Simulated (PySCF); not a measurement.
**C2H5GeN (SMILES C1=[N][GeH2][CH2]1) at 6 levels**

Aim: a comparison of 6 runs (HF/STO-3G, HF/3-21G, HF/def2-SVP, PBE/def2-SVP, PBE0/def2-SVP, MP2/6-31G) of C2H5GeN. The job is set up through a Python script.

The calculation is run with PySCF 2.14.0.

**1. Starting point**

The species is C2H5GeN (9 atoms), meant as a singlet with charge 0. As SMILES, `C1=[N][GeH2][CH2]1`. Geometry: relaxed at PBE0-D4/def2-TZVP.

Bond lengths: C1–N2 1.278 Å, N2–Ge3 1.910 Å, C1–C4 1.512 Å, Ge3–C4 1.983 Å, C1–H5 1.098 Å, Ge3–H6 1.538 Å, Ge3–H7 1.538 Å, C4–H8 1.092 Å, C4–H9 1.092 Å. Some angles: C1–N2–Ge3 89.9°, N2–C1–C4 114.8°, N2–Ge3–C4 74.4°, C1–C4–Ge3 80.9°, N2–C1–H5 121.7°, C4–C1–H5 123.5°, N2–Ge3–H6 115.0°, N2–Ge3–H7 115.0°, C4–Ge3–H6 118.6°, C4–Ge3–H7 118.6°.

**2. Energy and forces at HF/STO-3G (run 1)**

geometry.xyz

```xyz
9

C     -0.186800    -0.549700    -1.075100
N      1.035900    -0.182500    -1.141500
Ge     0.903900     0.560600     0.613000
C     -0.885400    -0.197100     0.218500
H     -0.675600    -1.079500    -1.903400
H      1.056500     2.089100     0.684100
H      1.776000    -0.127000     1.676700
H     -1.720500     0.497400     0.107000
H     -1.215600    -1.057700     0.803700
```

calc.py

```python
import pyscf.grad
from pyscf import gto, scf

system = gto.M(
    atom='geometry.xyz',
    charge=0,
    verbose=4,
    basis='sto-3g',
    max_memory=1860,
)

myscf = scf.RHF(system)
myscf.conv_tol = 1e-10
myscf.kernel()
if not myscf.converged:
    myscf = myscf.newton().run(myscf.mo_coeff, myscf.mo_occ)

e_final = myscf.e_tot
print('Final energy', e_final)
grad = myscf.Gradients().kernel()
myscf.analyze()
```

On the command line:

```
$ OMP_NUM_THREADS=1 python calc.py
```

The log of the run:

```text
PySCF version 2.14.0

[... 80 lines left out ...]
Two-electron Energy =                 1135.735581676262200
[... 9 lines left out ...]
MO #6   energy= -15.2690458813857  occ= 2
[... 7 lines left out ...]
MO #14  energy= -0.900211490973019 occ= 2
[... 7 lines left out ...]
MO #22  energy= -0.564949957934507 occ= 2
[... 7 lines left out ...]
MO #30  energy= 0.351135877485208  occ= 0
[... 7 lines left out ...]
MO #38  energy= 0.991279109644643  occ= 0
[... 50 lines left out ...]
Dipole moment(X, Y, Z, Debye): -0.87735,  0.65805,  2.10453
```

Run time: 7.5 s. Hardware: 1 thread of Intel Xeon at 2.50GHz (Skylake/Cascade Lake), shared host; peak memory 0.12 GiB.

**3. Energy and gradient at HF/3-21G (run 2)**

calc.py

```python
from pyscf import gto

system = gto.M(
    atom=[
    ('C', (-0.186800, -0.549700, -1.075100)),
    ('N', (1.035900, -0.182500, -1.141500)),
    ('Ge', (0.903900, 0.560600, 0.613000)),
    ('C', (-0.885400, -0.197100, 0.218500)),
    ('H', (-0.675600, -1.079500, -1.903400)),
    ('H', (1.056500, 2.089100, 0.684100)),
    ('H', (1.776000, -0.127000, 1.676700)),
    ('H', (-1.720500, 0.497400, 0.107000)),
    ('H', (-1.215600, -1.057700, 0.803700)),
],
    verbose=4,
    spin=0,
    max_memory=1860,
    basis='3-21g',
)

mf = system.RHF()
mf.conv_tol = 1e-10
mf.kernel()
if not mf.converged:
    mf = mf.newton().run(mf.mo_coeff, mf.mo_occ)

etot = mf.e_tot
print('E(%s) = %.9f' % ('HF', etot))
grad = mf.nuc_grad_method().kernel()
mf.analyze()
```

On the command line:

```
$ OMP_NUM_THREADS=1 python calc.py
```

The log of the run:

```text
PySCF version 2.14.0

[... 83 lines left out ...]
Two-electron Coulomb Energy =         1219.724481978037147
[... 13 lines left out ...]
MO #11  energy= -5.12774709574173  occ= 2
[... 11 lines left out ...]
MO #23  energy= -0.603013515004707 occ= 2
[... 11 lines left out ...]
MO #35  energy= 0.320549385682265  occ= 0
[... 11 lines left out ...]
MO #47  energy= 1.13511665256255   occ= 0
[... 11 lines left out ...]
MO #59  energy= 2.79754673818888   occ= 0
[... 71 lines left out ...]
Dipole moment(X, Y, Z, Debye): -1.82404,  0.40230,  2.21958
```

It took 4.8 s on 1 thread of Intel Xeon at 2.50GHz (Skylake/Cascade Lake), shared host; peak memory 0.13 GiB.

Runs 3 to 5 aren't shown in full; the table further down has their settings and results.

**4. Energy and forces at MP2/6-31G (run 6)**

job.py

```python
from pyscf import gto, scf, mp

system = gto.M(
    atom='''
C       -0.186800      -0.549700      -1.075100
N        1.035900      -0.182500      -1.141500
Ge       0.903900       0.560600       0.613000
C       -0.885400      -0.197100       0.218500
H       -0.675600      -1.079500      -1.903400
H        1.056500       2.089100       0.684100
H        1.776000      -0.127000       1.676700
H       -1.720500       0.497400       0.107000
H       -1.215600      -1.057700       0.803700
''',
    basis='6-31g',
    charge=0,
    max_memory=1860,
    verbose=3,
)

mf = scf.RHF(system)
mf.conv_tol = 1e-10
mf.kernel()
if not mf.converged:
    mf = mf.newton().run(mf.mo_coeff, mf.mo_occ)

pt = mp.MP2(mf, frozen=12).run()
energy = pt.e_tot
print('E(%s) = %.9f' % ('MP2', energy))
grad = pt.nuc_grad_method().kernel()
dip = mf.dip_moment()
pop, q = mf.mulliken_pop()
```

On the command line:

```
$ OMP_NUM_THREADS=1 python job.py
```

The log of the run:

```text
converged SCF energy = -2207.9899354577
[... 11 lines left out ...]
Dipole moment(X, Y, Z, Debye): -2.11393,  0.39005,  2.40237
[... 74 lines left out ...]
charge of    8H =      0.19927
```

It took 25 s on 1 thread of Intel Xeon at 2.50GHz (Skylake/Cascade Lake), shared host; peak memory 0.38 GiB.

**5. The series**

```csv
run,level,integration grid,frozen core orbitals,energy (Eh),dipole moment (D) of the reference,HOMO energy (eV),LUMO energy (eV),wall time
1,HF/STO-3G,–,–,-2183.178760,2.37,-7.86,8.57,7.5 s
2,HF/3-21G,–,–,-2197.640914,2.90,-10.05,3.46,4.8 s
3,HF/def2-SVP,–,–,-2208.043676,2.71,-10.35,3.38,27 s
4,PBE/def2-SVP,5,–,-2210.074546,2.31,-5.41,-1.26,67 s
5,PBE0/def2-SVP,5,–,-2210.141812,2.44,-6.86,-0.12,70 s
6,MP2/6-31G,–,12,-2208.491170,3.22,-10.18,2.86,25 s
```

**6. Outcome**

```
                                           quantity           value
                                run 6: total energy  -2208.49117 Eh
        run 6: dipole moment (Hartree–Fock density)          3.22 D
         run 6: HOMO energy (Hartree–Fock orbitals)       -10.18 eV
         run 6: LUMO energy (Hartree–Fock orbitals)         2.86 eV
       run 6: HOMO–LUMO gap (Hartree–Fock orbitals)        13.04 eV
run 6: correlation energy (12 core orbitals frozen)      -501.2 mEh
                    run 6: largest force on an atom      3.206 eV/Å
```

In words: Over runs 1, 2, 3, 4, 5 the dipole moment (its size) runs from 2.31 D (PBE/def2-SVP) to 2.90 D (HF/3-21G). The two ends differ in method and basis. Over runs 1, 2, 3, 4, 5 the HOMO–LUMO gap runs from 4.15 eV (PBE/def2-SVP) to 16.43 eV (HF/STO-3G). Totals of different functionals can't be ranked against each other. In run 1 the basis is minimal, so the values are rough. All runs together took 3.3 min, the longest 70 s.
